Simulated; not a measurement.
# Rb2BiAuBr6: the cost of one run

Program: an electronic-structure code. Level of theory: DFT PBE, scalar-relativistic, plane waves, PAW. These are calculated values, not measurements.

### 1 Starting point

Symmetry: Fm-3m, No. 225, cubic system. The conventional cell has a = 11.394 Å, b = 11.394 Å, c = 11.394 Å, α = 90.00°, β = 90.00°, γ = 90.00°. Rb (site symmetry -43m) has 12 Br at 4.03 Å as nearest neighbours. Bi (site symmetry m-3m) has 6 Br at 2.88 Å as nearest neighbours. Au (site symmetry m-3m) has 6 Br at 2.82 Å as nearest neighbours. Around Br (site symmetry 4mm) lie 1 Au at 2.82 Å and 1 Bi at 2.88 Å and 4 Rb at 4.03 Å.

Coordinates:

```xyz
10
Lattice="0.0000 5.6969 5.6969 5.6969 0.0000 5.6969 5.6969 5.6969 0.0000" Properties=species:S:1:pos:R:3 pbc="T T T"
Rb    8.5454    8.5454    8.5454
Rb    2.8485    2.8485    2.8485
Bi    0.0000    0.0000    0.0000
Au    5.6969    5.6969    5.6969
Br    2.8811    5.6969    5.6969
Br    5.6969    5.6969    2.8811
Br    8.5128    5.6969    5.6969
Br    5.6969    2.8811    5.6969
Br    5.6969    8.5128    5.6969
Br    5.6969    5.6969    8.5128
```

The structure comes from the Materials Project (structure only).

### 2 Ground state at the listed geometry

Input file input.yaml:

```yaml
crystal:
  lattice:
    - [0.0, 5.696932, 5.696932]
    - [5.696932, 0.0, 5.696932]
    - [5.696932, 5.696932, 0.0]
  atoms:
    - { symbol: Rb, position: [0.75, 0.75, 0.75] }
    - { symbol: Rb, position: [0.25, 0.25, 0.25] }
    - { symbol: Bi, position: [0.0, 0.0, 0.0] }
    - { symbol: Au, position: [0.5, 0.5, 0.5] }
    - { symbol: Br, position: [0.747136, 0.252864, 0.252864] }
    - { symbol: Br, position: [0.252864, 0.252864, 0.747136] }
    - { symbol: Br, position: [0.252864, 0.747136, 0.747136] }
    - { symbol: Br, position: [0.252864, 0.747136, 0.252864] }
    - { symbol: Br, position: [0.747136, 0.252864, 0.747136] }
    - { symbol: Br, position: [0.747136, 0.747136, 0.252864] }
basis:
  ecutwfc: 420
  fft_grid_basis: typed
kpoints:
  mp_grid: { grid: [4, 4, 4] }
hamiltonian:
  xc: pbe
  pseudopotentials: { kind: paw }
scf:
  occupations: { method: gaussian, width: 0.05 }
output:
  forces: true
  stress: true
  eigenvalues: true
  bader: true
  write_density: true
  volumetric_format: npy
  elf: true
```

Launch:

```console
dft run input.yaml --threads 2 --pin off --max-ram 4096MiB --backend cpu --events-out ev --progress --plain --runs-dir out
```

Q: Estimate wall time and peak memory on 2 threads of Arm Neoverse N1, shared host.

About 54 s, with a peak of 0.69 GiB.
